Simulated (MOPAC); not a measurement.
# AM1 run of C12H9NO2Te (SMILES c1coc(COc2cc3cnccc3[te]2)c1)

What is the electrostatic solvation energy at fixed shape (COSMO, dichloromethane) of C12H9NO2Te at AM1? Input form: an ASE script.

The calculation is run with MOPAC 23.2.5.

5 further runs of the same task are left out: 5 set aside as unsound or not needed.

### Step 1. The system as given

The species is C12H9NO2Te (25 atoms), meant as a singlet with charge 0. As SMILES, `c1coc(COc2cc3cnccc3[te]2)c1`. The shape comes from GFN2-xTB, which is rough for such elements, and wasn't checked as a minimum. This is one conformer, not always the lowest.

Some bond lengths: C1–C2 1.359 Å, C2–O3 1.344 Å, O3–C4 1.351 Å, C4–C5 1.495 Å, C5–O6 1.420 Å, O6–C7 1.350 Å, C7–C8 1.344 Å, C8–C9 1.432 Å, C9–C10 1.397 Å, C10–N11 1.315 Å, N11–C12 1.325 Å, C12–C13 1.386 Å, C9–C14 1.406 Å, C13–C14 1.383 Å, C7–Te15 2.104 Å, C14–Te15 2.106 Å. Some angles: C1–C2–O3 110.7°, C2–C1–C16 105.9°, C2–O3–C4 107.1°, O3–C4–C5 118.6°, O3–C4–C16 110.1°, C5–C4–C16 131.3°, C4–C5–O6 112.4°, C5–O6–C7 117.7°, O6–C7–C8 130.5°, O6–C7–Te15 114.8°.

### Step 2. A single-point energy at AM1

The input, mol.xyz:

```xyz
25

C     -3.312310     1.165250     1.241920
C     -3.106720     1.765910     0.040320
O     -2.674190     0.874860    -0.867890
C     -2.605140    -0.323850    -0.248390
C     -2.125620    -1.505140    -1.028640
O     -1.066520    -2.190790    -0.377360
C      0.102600    -1.535580    -0.219110
C      0.484450    -0.317650    -0.638870
C      1.818840     0.085140    -0.310300
C      2.404080     1.306100    -0.655940
N      3.635900     1.640690    -0.338560
C      4.367760     0.774960     0.347710
C      3.906710    -0.467850     0.753330
C      2.611320    -0.818440     0.419750
Te     1.569490    -2.596270     0.853670
C     -2.986080    -0.200120     1.055140
H     -3.652150     1.627410     2.145420
H     -3.225750     2.779300    -0.287220
H     -1.815480    -1.176830    -2.028380
H     -2.914660    -2.257620    -1.123500
H     -0.151670     0.349450    -1.196570
H      1.842150     2.042690    -1.216500
H      5.373370     1.096760     0.582780
H      4.544010    -1.136460     1.311790
H     -3.024380    -0.981930     1.785390
```

The input, calc.py:

```python
from ase.calculators.mopac import MOPAC
from ase.io import read

molecule = read("mol.xyz")
pm = MOPAC(label="job", method="AM1", task="1SCF GRADIENTS MULLIK PRECISE AUX(PRECISION=9) THREADS=1")
molecule.calc = pm
e = molecule.get_potential_energy()
print("E =", round(e, 6), "eV")
print("forces (eV/A):")
for sym, f in zip(molecule.get_chemical_symbols(), molecule.get_forces()):
    print(f"{sym:2s} {f[0]:10.5f} {f[1]:10.5f} {f[2]:10.5f}")
print("dipole (e A):", molecule.get_dipole_moment().round(4))
homo, lumo = pm.get_homo_lumo_levels()
print(f"HOMO {homo:.3f} eV, LUMO {lumo:.3f} eV, gap {lumo - homo:.3f} eV")
```

Command:

```
export ASE_MOPAC_COMMAND="mopac PREFIX.mop > /dev/null 2>&1"
python calc.py
```

Output:

```text
E = 1.793688 eV
forces (eV/A):
C    -0.63002    0.44769    1.88035
C    -0.76596    2.96501    0.57753
O     1.00499    0.67563   -4.17591
C     0.96086   -3.79186   -0.44084
C    -0.11604    1.31817    0.42835
O    -0.44640   -0.51664    0.14289
C     1.81106   -1.78116    1.53524
C     0.14349    0.03763   -0.04980
C    -0.14979   -0.74024    0.29402
C    -1.34085    0.17760   -0.60183
N     0.90970    2.00273   -0.58823
C     1.04732   -0.32824    0.55816
C    -0.36953   -0.94337    0.29854
C    -1.45104   -2.73158    0.72409
Te    0.04711    3.61918   -1.70378
C    -0.21678   -1.22828    1.44736
H    -0.21300    0.24038    0.62317
H    -0.02313    0.61908   -0.39834
H     0.35165    0.27981   -0.89092
H    -0.78364   -0.75415    0.07590
H    -0.49845    0.51817   -0.39074
H    -0.50291    0.58830   -0.46794
H     0.86701    0.25463    0.21461
H     0.41019   -0.46443    0.37615
H    -0.04582   -0.46406    0.53196
dipole (e A): [-0.3198 -0.2831  0.1297]
HOMO -7.544 eV, LUMO -0.747 eV, gap 6.797 eV
```

The calculator wrote job.mop:

```
AM1 1SCF GRADIENTS MULLIK PRECISE AUX(PRECISION=9) THREADS=1 DISP RELSCF=0.0001 
Title: ASE calculation

 C  -3.31231 1 1.16525 1 1.24192 1
 C  -3.10672 1 1.76591 1 0.04032 1
 O  -2.67419 1 0.87486 1 -0.86789 1
 C  -2.60514 1 -0.32385 1 -0.24839 1
 C  -2.12562 1 -1.50514 1 -1.02864 1
 O  -1.06652 1 -2.19079 1 -0.37736 1
 C  0.1026 1 -1.53558 1 -0.21911 1
 C  0.48445 1 -0.31765 1 -0.63887 1
 C  1.81884 1 0.08514 1 -0.3103 1
 C  2.40408 1 1.3061 1 -0.65594 1
 N  3.6359 1 1.64069 1 -0.33856 1
 C  4.36776 1 0.77496 1 0.34771 1
 C  3.90671 1 -0.46785 1 0.75333 1
 C  2.61132 1 -0.81844 1 0.41975 1
 Te 1.56949 1 -2.59627 1 0.85367 1
 C  -2.98608 1 -0.20012 1 1.05514 1
 H  -3.65215 1 1.62741 1 2.14542 1
 H  -3.22575 1 2.7793 1 -0.28722 1
 H  -1.81548 1 -1.17683 1 -2.02838 1
 H  -2.91466 1 -2.25762 1 -1.1235 1
 H  -0.15167 1 0.34945 1 -1.19657 1
 H  1.84215 1 2.04269 1 -1.2165 1
 H  5.37337 1 1.09676 1 0.58278 1
 H  4.54401 1 -1.13646 1 1.31179 1
 H  -3.02438 1 -0.98193 1 1.78539 1
```

It took 1 s on 1 thread of Arm Neoverse N1, shared host.

### Step 3. The energy at AM1 (COSMO dichloromethane)

The input, mopac_ase.py:

```python
from ase.calculators.mopac import MOPAC
from ase import Atoms

mol = Atoms(
    ['C', 'C', 'O', 'C', 'C', 'O', 'C', 'C', 'C', 'C', 'N', 'C', 'C', 'C', 'Te', 'C', 'H', 'H', 'H', 'H', 'H', 'H', 'H', 'H', 'H'],
    positions=[
        [-3.312310, 1.165250, 1.241920],
        [-3.106720, 1.765910, 0.040320],
        [-2.674190, 0.874860, -0.867890],
        [-2.605140, -0.323850, -0.248390],
        [-2.125620, -1.505140, -1.028640],
        [-1.066520, -2.190790, -0.377360],
        [0.102600, -1.535580, -0.219110],
        [0.484450, -0.317650, -0.638870],
        [1.818840, 0.085140, -0.310300],
        [2.404080, 1.306100, -0.655940],
        [3.635900, 1.640690, -0.338560],
        [4.367760, 0.774960, 0.347710],
        [3.906710, -0.467850, 0.753330],
        [2.611320, -0.818440, 0.419750],
        [1.569490, -2.596270, 0.853670],
        [-2.986080, -0.200120, 1.055140],
        [-3.652150, 1.627410, 2.145420],
        [-3.225750, 2.779300, -0.287220],
        [-1.815480, -1.176830, -2.028380],
        [-2.914660, -2.257620, -1.123500],
        [-0.151670, 0.349450, -1.196570],
        [1.842150, 2.042690, -1.216500],
        [5.373370, 1.096760, 0.582780],
        [4.544010, -1.136460, 1.311790],
        [-3.024380, -0.981930, 1.785390],
    ],
)
calc = MOPAC(label="job", method="AM1", task="1SCF GRADIENTS MULLIK EPS=8.93 PRECISE AUX(PRECISION=6) THREADS=1")
mol.calc = calc
epot = mol.get_potential_energy()
print("E =", round(epot, 6), "eV")
print("forces (eV/A):")
for sym, f in zip(mol.get_chemical_symbols(), mol.get_forces()):
    print(f"{sym:2s} {f[0]:10.5f} {f[1]:10.5f} {f[2]:10.5f}")
homo, lumo = calc.get_homo_lumo_levels()
print(f"HOMO {homo:.3f} eV, LUMO {lumo:.3f} eV, gap {lumo - homo:.3f} eV")
```

Command:

```
export ASE_MOPAC_COMMAND="mopac PREFIX.mop > /dev/null 2>&1"
python mopac_ase.py
```

Output:

```text
E = 1.514589 eV
forces (eV/A):
C    -0.61364    0.44090    1.85610
C    -0.76746    2.96627    0.58815
O     0.99601    0.67010   -4.15496
C     0.98563   -3.83718   -0.42183
C    -0.17413    1.32804    0.37771
O    -0.35589   -0.44669    0.16899
C     1.79900   -1.88280    1.56747
C     0.14166    0.09490   -0.05630
C    -0.14746   -0.70755    0.27987
C    -1.40320    0.18621   -0.62620
N     0.88696    1.97843   -0.58563
C     1.08349   -0.34399    0.57928
C    -0.37790   -0.90332    0.27605
C    -1.47619   -2.76950    0.72866
Te    0.08627    3.60815   -1.68741
C    -0.20260   -1.22669    1.41880
H    -0.22888    0.26358    0.64888
H    -0.03923    0.69779   -0.41205
H     0.35485    0.27518   -0.90049
H    -0.80485   -0.77148    0.06199
H    -0.50328    0.53087   -0.41191
H    -0.54521    0.60194   -0.49391
H     0.91376    0.23968    0.23899
H     0.44538   -0.49787    0.40765
H    -0.05309   -0.49495    0.55210
HOMO -7.638 eV, LUMO -0.768 eV, gap 6.870 eV
```

The calculator wrote job.mop:

```
AM1 1SCF GRADIENTS MULLIK EPS=8.93 PRECISE AUX(PRECISION=6) THREADS=1 DISP RELSCF=0.0001 
Title: ASE calculation

 C  -3.31231 1 1.16525 1 1.24192 1
 C  -3.10672 1 1.76591 1 0.04032 1
 O  -2.67419 1 0.87486 1 -0.86789 1
 C  -2.60514 1 -0.32385 1 -0.24839 1
 C  -2.12562 1 -1.50514 1 -1.02864 1
 O  -1.06652 1 -2.19079 1 -0.37736 1
 C  0.1026 1 -1.53558 1 -0.21911 1
 C  0.48445 1 -0.31765 1 -0.63887 1
 C  1.81884 1 0.08514 1 -0.3103 1
 C  2.40408 1 1.3061 1 -0.65594 1
 N  3.6359 1 1.64069 1 -0.33856 1
 C  4.36776 1 0.77496 1 0.34771 1
 C  3.90671 1 -0.46785 1 0.75333 1
 C  2.61132 1 -0.81844 1 0.41975 1
 Te 1.56949 1 -2.59627 1 0.85367 1
 C  -2.98608 1 -0.20012 1 1.05514 1
 H  -3.65215 1 1.62741 1 2.14542 1
 H  -3.22575 1 2.7793 1 -0.28722 1
 H  -1.81548 1 -1.17683 1 -2.02838 1
 H  -2.91466 1 -2.25762 1 -1.1235 1
 H  -0.15167 1 0.34945 1 -1.19657 1
 H  1.84215 1 2.04269 1 -1.2165 1
 H  5.37337 1 1.09676 1 0.58278 1
 H  4.54401 1 -1.13646 1 1.31179 1
 H  -3.02438 1 -0.98193 1 1.78539 1
```

Wall time 0.34 s (1 thread of Arm Neoverse N1, shared host).

### Step 4. Summary of results

At AM1:

```
                                                         quantity          value
                                          gas phase: total energy   -97.26656 Eh
                                         gas phase: dipole moment         2.14 D
                                           gas phase: HOMO energy       -7.54 eV
                                           gas phase: LUMO energy       -0.75 eV
                                         gas phase: HOMO–LUMO gap        6.80 eV
             gas phase: heat of formation at this unrelaxed shape  41.4 kcal/mol
                              gas phase: largest force on an atom     4.348 eV/Å
                             COSMO, dichloromethane: total energy   -97.27681 Eh
                            COSMO, dichloromethane: dipole moment         2.80 D
                              COSMO, dichloromethane: HOMO energy       -7.64 eV
                              COSMO, dichloromethane: LUMO energy       -0.77 eV
                            COSMO, dichloromethane: HOMO–LUMO gap        6.87 eV
COSMO, dichloromethane: heat of formation at this unrelaxed shape  34.9 kcal/mol
                 COSMO, dichloromethane: largest force on an atom     4.325 eV/Å
                 energy change from gas to solvent at fixed shape      -0.279 eV
```

In words: The solvent model (COSMO, dichloromethane) lowers the energy by 0.28 eV (−26.9 kJ/mol) at the same shape. It holds the electrostatic part alone, without cavity or dispersion terms. The largest force (COSMO, dichloromethane) is 4.32 eV/Å: the shape isn't a stationary point for this species at this level. The largest force (gas phase) is 4.35 eV/Å: the shape isn't a stationary point for this species at this level.
